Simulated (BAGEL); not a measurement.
# One shape, several levels: TiF4 (SMILES [F][Ti]([F])([F])[F])

We compute a comparison of 5 runs (HF/STO-3G, B3LYP/def2-SVP, PBE0/def2-SVP, B3LYP/6-31G*, RI-MP2/def2-SVP) of TiF4. 

The calculation is run with BAGEL 1.2.2.

8 further runs of the same task are left out: 7 that didn't finish, 1 set aside as unsound or not needed.

## (1) The molecule

TiF4 has 5 atoms, charge 0, and is taken as a singlet. As SMILES, `[F][Ti]([F])([F])[F]`. Geometry: a GFN2-xTB relaxation, a rough one for these elements and not checked as a minimum.

Bond lengths: Ti1–F2 1.692 Å, Ti1–F3 1.692 Å, Ti1–F4 1.692 Å, Ti1–F5 1.692 Å. Angles: F2–Ti1–F3 109.5°, F2–Ti1–F4 109.5°, F2–Ti1–F5 109.5°, F3–Ti1–F4 109.5°, F3–Ti1–F5 109.5°, F4–Ti1–F5 109.5°.

## (2) The energy at HF/STO-3G (density fitting with qzvpp-jkfit) (run 1)

Input file hf.json:

```json
{ "bagel" : [

{
  "title" : "molecule",
  "basis" : "sto-3g",
  "df_basis" : "qzvpp-jkfit",
  "angstrom" : true,
  "geometry" : [
    { "atom" : "Ti", "xyz" : [   -0.000040,   -0.000090,   -0.000060 ] },
    { "atom" : "F", "xyz" : [    0.009040,   -0.015130,    1.692100 ] },
    { "atom" : "F", "xyz" : [    1.592360,    0.008920,   -0.572410 ] },
    { "atom" : "F", "xyz" : [   -0.804000,    1.384760,   -0.547370 ] },
    { "atom" : "F", "xyz" : [   -0.797350,   -1.378470,   -0.572260 ] }
  ]
},
{
  "title" : "hf"
},
{
  "title" : "print",
  "file" : "orbitals.molden",
  "orbitals" : true
}

]}
```

Command:

```sh
$ BAGEL_NUM_THREADS=1 BAGEL hf.json > hf.out
```

Log:

```text
* using 1 threads per process

  ===============================================================
  ===============================================================

  *** Geometry ***

  { "atom" : "Ti", "xyz" : [     -0.000076,     -0.000170,     -0.000113 ] },
  { "atom" : "F", "xyz" : [      0.017083,     -0.028592,      3.197606 ] },
  { "atom" : "F", "xyz" : [      3.009124,      0.016856,     -1.081698 ] },
  { "atom" : "F", "xyz" : [     -1.519340,      2.616817,     -1.034379 ] },
  { "atom" : "F", "xyz" : [     -1.506773,     -2.604931,     -1.081415 ] },

  Number of auxiliary basis functions:      572

  Since a DF basis is specified, we compute 2- and 3-index integrals:
    o Being stored without compression. Storage requirement is 0.007 GB

  Number of basis functions:       38
  Number of electrons      :       58

    * METHOD: MOLECULE                             0.61

  *** RHF ***

  === Nuclear Repulsion ===
   340.7431996135

      * DIIS with orbital gradients will be used.

  === RHF iteration (sto-3g) ===
      0      -1232.18509442          0.02300591           0.08
      1      -1232.33637708          0.01439574           0.08
      2      -1232.39282521          0.00047421           0.09
      3      -1232.39295768          0.00005136           0.08
      4      -1232.39295932          0.00001433           0.07
      5      -1232.39295950          0.00000227           0.08
      6      -1232.39295950          0.00000029           0.07
      7      -1232.39295950          0.00000004           0.08
      8      -1232.39295950          0.00000001           0.08
      9      -1232.39295950          0.00000000           0.08
    * SCF iteration converged.

    * Permanent dipole moment:
           (    0.000159,     0.000481,     0.000318) a.u.

    * METHOD: HF                                   1.06

    * METHOD: PRINT                                0.00

  ===============================================================
```

It took 2.3 s on 1 thread of Intel Xeon at 2.50GHz (Skylake/Cascade Lake), shared host.

## (3) The energy at B3LYP/def2-SVP (density fitting with qzvpp-jkfit) (run 2)

Input file calc.json:

```json
{ "bagel": [

{
  "title": "molecule",
  "basis": "svp",
  "df_basis": "qzvpp-jkfit",
  "angstrom": true,
  "geometry": [
    { "atom": "Ti", "xyz": [      -0.000040,      -0.000090,      -0.000060 ] },
    { "atom": "F", "xyz": [       0.009040,      -0.015130,       1.692100 ] },
    { "atom": "F", "xyz": [       1.592360,       0.008920,      -0.572410 ] },
    { "atom": "F", "xyz": [      -0.804000,       1.384760,      -0.547370 ] },
    { "atom": "F", "xyz": [      -0.797350,      -1.378470,      -0.572260 ] }
  ]
},

{ "title": "ks", "xc_func": "b3lyp" },

{ "title": "print", "file": "orbitals.molden", "orbitals": true }

]}
```

Command:

```sh
$ BAGEL_NUM_THREADS=1 BAGEL calc.json > calc.out
```

Log:

```text
* using 1 threads per process

  ===============================================================
  ===============================================================

  *** Geometry ***

  { "atom" : "Ti", "xyz" : [     -0.000076,     -0.000170,     -0.000113 ] },
  { "atom" : "F", "xyz" : [      0.017083,     -0.028592,      3.197606 ] },
  { "atom" : "F", "xyz" : [      3.009124,      0.016856,     -1.081698 ] },
  { "atom" : "F", "xyz" : [     -1.519340,      2.616817,     -1.034379 ] },
  { "atom" : "F", "xyz" : [     -1.506773,     -2.604931,     -1.081415 ] },

  Number of auxiliary basis functions:      572

  Since a DF basis is specified, we compute 2- and 3-index integrals:
    o Being stored without compression. Storage requirement is 0.035 GB

  Number of basis functions:       87
  Number of electrons      :       58

    * METHOD: MOLECULE                             0.67

  *** Kohn-Sham DFT ***

    * Removing 8607 points whose weight is below 1.00e-10
    * Grid points: 65923

  === Nuclear Repulsion ===
   340.7431996135

       - DIIS with orbital gradients will be used.

  === KS iteration (b3lyp / svp) ===
      0      -1205.36627442          0.16463877           0.80
      1      -1201.59982916          0.19329846           0.60
      2      -1162.03971916          0.31357998           0.56
      3      -1228.81779805          0.16131401           0.61
      4      -1246.20408446          0.05798516           0.68
      5      -1248.01473839          0.03694031           0.66
      6      -1248.62347339          0.01373155           0.66
      7      -1248.66541283          0.00989436           0.69
      8      -1248.70132513          0.00551677           0.68
      9      -1248.71554835          0.00106434           0.64
     10      -1248.71573118          0.00090536           0.66
     11      -1248.71617245          0.00012015           0.68
     12      -1248.71617994          0.00002450           0.68
     13      -1248.71617986          0.00003013           0.65
     14      -1248.71618024          0.00001495           0.67
     15      -1248.71618037          0.00000297           0.65
     16      -1248.71618037          0.00000291           0.53
     17      -1248.71618037          0.00000036           0.56
     18      -1248.71618037          0.00000016           0.67
     19      -1248.71618037          0.00000008           0.61
     20      -1248.71618037          0.00000005           0.68
     21      -1248.71618037          0.00000004           0.71
     22      -1248.71618037          0.00000001           0.65
     23      -1248.71618037          0.00000001           0.48
    * SCF iteration converged.

    * Permanent dipole moment:
           (    0.000137,     0.000552,     0.000370) a.u.

    * METHOD: KS                                  16.31

    * METHOD: PRINT                                0.01

  ===============================================================
```

Run time: 18 s. Hardware: 1 thread of Intel Xeon at 2.50GHz (Skylake/Cascade Lake), shared host; peak memory 0.33 GiB.

Run 3 isn't shown in full; the table further down has it.

## (4) A single-point energy at B3LYP/6-31G(d) (density fitting with qzvpp-jkfit, spherical functions) (run 4)

Input file dft.json:

```json
{ "bagel" : [

{
  "title" : "molecule",
  "basis" : "6-31gs.json",
  "df_basis" : "qzvpp-jkfit",
  "angstrom" : true,
  "geometry" : [
    { "atom" : "Ti", "xyz" : [      -0.000040,      -0.000090,      -0.000060 ] },
    { "atom" : "F", "xyz" : [       0.009040,      -0.015130,       1.692100 ] },
    { "atom" : "F", "xyz" : [       1.592360,       0.008920,      -0.572410 ] },
    { "atom" : "F", "xyz" : [      -0.804000,       1.384760,      -0.547370 ] },
    { "atom" : "F", "xyz" : [      -0.797350,      -1.378470,      -0.572260 ] }
  ]
},

{
  "title" : "ks",
  "xc_func" : "b3lyp"
},

{
  "title" : "print",
  "file" : "orbitals.molden",
  "orbitals" : true
}

]}
```

The basis set 6-31G* is read from a file made from the Basis Set Exchange's data (not shown).

Command:

```sh
$ BAGEL_NUM_THREADS=1 BAGEL dft.json > dft.out
```

Log:

```text
* using 1 threads per process

  ===============================================================
  ===============================================================

  *** Geometry ***

  { "atom" : "Ti", "xyz" : [     -0.000076,     -0.000170,     -0.000113 ] },
  { "atom" : "F", "xyz" : [      0.017083,     -0.028592,      3.197606 ] },
  { "atom" : "F", "xyz" : [      3.009124,      0.016856,     -1.081698 ] },
  { "atom" : "F", "xyz" : [     -1.519340,      2.616817,     -1.034379 ] },
  { "atom" : "F", "xyz" : [     -1.506773,     -2.604931,     -1.081415 ] },

  Number of auxiliary basis functions:      572

  Since a DF basis is specified, we compute 2- and 3-index integrals:
    o Being stored without compression. Storage requirement is 0.037 GB

  Number of basis functions:       90
  Number of electrons      :       58

    * METHOD: MOLECULE                             0.94

  *** Kohn-Sham DFT ***

    * Removing 8607 points whose weight is below 1.00e-10
    * Grid points: 65923

  === Nuclear Repulsion ===
   340.7431996135

       - DIIS with orbital gradients will be used.

  === KS iteration (b3lyp / 6-31gs.json) ===
      0      -1107.55058520          0.21082159           0.75
      1      -1191.61550706          0.15515043           0.64
      2      -1097.57943988          0.28561537           0.63
      3      -1223.85059868          0.17417759           0.67
      4      -1245.12121721          0.10839225           0.69
      5      -1237.91853999          0.17206592           0.61
      6      -1221.84132578          0.18398537           0.64
      7      -1247.23673564          0.05138902           0.67
      8      -1248.74933030          0.02594588           0.54
      9      -1248.90924984          0.01873415           0.67
     10      -1249.05687952          0.00422757           0.67
     11      -1249.05062687          0.00549919           0.69
     12      -1249.06541905          0.00160635           0.67
     13      -1249.06694981          0.00009529           0.68
     14      -1249.06695147          0.00006627           0.64
     15      -1249.06695367          0.00002163           0.64
     16      -1249.06695361          0.00002525           0.56
     17      -1249.06695393          0.00000515           0.50
     18      -1249.06695394          0.00000064           0.64
     19      -1249.06695394          0.00000059           0.63
     20      -1249.06695394          0.00000004           0.64
     21      -1249.06695394          0.00000005           0.60
     22      -1249.06695394          0.00000002           0.63
     23      -1249.06695394          0.00000000           0.63
    * SCF iteration converged.

    * Permanent dipole moment:
           (    0.000134,     0.000550,     0.000368) a.u.

    * METHOD: KS                                  16.25

    * METHOD: PRINT                                0.03

  ===============================================================
```

Run time: 18 s. Hardware: 1 thread of Intel Xeon at 2.50GHz (Skylake/Cascade Lake), shared host; peak memory 0.34 GiB.

## (5) A single-point energy at RI-MP2/def2-SVP (density fitting with qzvpp-jkfit) (run 5)

Input file calc.json:

```json
{ "bagel" : [

{
  "title" : "molecule",
  "basis" : "svp",
  "df_basis" : "qzvpp-jkfit",
  "angstrom" : "true",
  "geometry" : [
    { "atom" : "Ti", "xyz" : [      -0.000040,      -0.000090,      -0.000060 ] },
    { "atom" : "F", "xyz" : [       0.009040,      -0.015130,       1.692100 ] },
    { "atom" : "F", "xyz" : [       1.592360,       0.008920,      -0.572410 ] },
    { "atom" : "F", "xyz" : [      -0.804000,       1.384760,      -0.547370 ] },
    { "atom" : "F", "xyz" : [      -0.797350,      -1.378470,      -0.572260 ] }
  ]
},

{ "title" : "hf" },

{ "title" : "mp2", "ncore" : 9 }

]}
```

Command:

```sh
$ BAGEL_NUM_THREADS=1 BAGEL calc.json > calc.out
```

Log:

```text
* using 1 threads per process

  ===============================================================
  ===============================================================

  *** Geometry ***

  { "atom" : "Ti", "xyz" : [     -0.000076,     -0.000170,     -0.000113 ] },
  { "atom" : "F", "xyz" : [      0.017083,     -0.028592,      3.197606 ] },
  { "atom" : "F", "xyz" : [      3.009124,      0.016856,     -1.081698 ] },
  { "atom" : "F", "xyz" : [     -1.519340,      2.616817,     -1.034379 ] },
  { "atom" : "F", "xyz" : [     -1.506773,     -2.604931,     -1.081415 ] },

  Number of auxiliary basis functions:      572

  Since a DF basis is specified, we compute 2- and 3-index integrals:
    o Being stored without compression. Storage requirement is 0.035 GB

  Number of basis functions:       87
  Number of electrons      :       58

    * METHOD: MOLECULE                             0.75

  *** RHF ***

  === Nuclear Repulsion ===
   340.7431996135

      * DIIS with orbital gradients will be used.

  === RHF iteration (svp) ===
      0      -1245.35526973          0.03105432           0.19
      1      -1245.20744717          0.04135881           0.19
      2      -1245.97536056          0.00198693           0.19
      3      -1245.97834310          0.00037974           0.14
      4      -1245.97852032          0.00011765           0.15
      5      -1245.97854919          0.00003835           0.15
      6      -1245.97855309          0.00001152           0.16
      7      -1245.97855338          0.00000375           0.18
      8      -1245.97855338          0.00000097           0.21
      9      -1245.97855339          0.00000018           0.22
     10      -1245.97855338          0.00000004           0.21
     11      -1245.97855339          0.00000001           0.19
     12      -1245.97855339          0.00000000           0.19
    * SCF iteration converged.

    * Permanent dipole moment:
           (    0.000204,     0.000690,     0.000452) a.u.

    * METHOD: HF                                   2.84

  *** RHF ***

  === Nuclear Repulsion ===
   340.7431996135

      * DIIS with orbital gradients will be used.

  === RHF iteration (svp) ===
      0      -1245.97855339          0.00000000           0.19
    * SCF iteration converged.

    * Permanent dipole moment:
           (    0.000204,     0.000690,     0.000452) a.u.

  === DF-MP2 calculation ===

    * freezing 9 orbitals
    * 3-index integral transformation done
    * assembly done

      MP2 correlation energy:   -1.0651854673      0.16

      MP2 total energy:       -1247.0437388527

    * METHOD: MP2                                  0.58

  ===============================================================
```

Run time: 4.8 s. Hardware: 1 thread of Intel Xeon at 2.50GHz (Skylake/Cascade Lake), shared host.

## (6) The series

```
run                                                                 level  frozen core orbitals   energy (Eh)  dipole moment (D)  HOMO energy (eV)  LUMO energy (eV)  wall time
  1                          HF/STO-3G (density fitting with qzvpp-jkfit)                     –  -1232.392959               0.00            -12.11             10.24      2.3 s
  2                     B3LYP/def2-SVP (density fitting with qzvpp-jkfit)                     –  -1248.716180               0.00            -11.94             -2.66       18 s
  3                      PBE0/def2-SVP (density fitting with qzvpp-jkfit)                     –  -1248.119984               0.00            -12.36             -2.44       17 s
  4  B3LYP/6-31G* (density fitting with qzvpp-jkfit, spherical functions)                     –  -1249.066954               0.00            -11.63             -2.26       18 s
  5                    RI-MP2/def2-SVP (density fitting with qzvpp-jkfit)                     9  -1247.043739                  –                 –                 –      4.8 s
```

## (7) Results

```
                                          quantity           value
                               run 5: total energy  -1247.04374 Eh
run 5: correlation energy (9 core orbitals frozen)     -1065.2 mEh
```

What this shows: Over runs 1, 2, 3, 4 the HOMO–LUMO gap runs from 9.28 eV (B3LYP/def2-SVP) to 22.35 eV (HF/STO-3G). The two ends differ in method and basis. Totals of different functionals can't be ranked against each other. In run 1 the basis is minimal, so the values are rough. All runs together took 59 s, the longest 18 s.
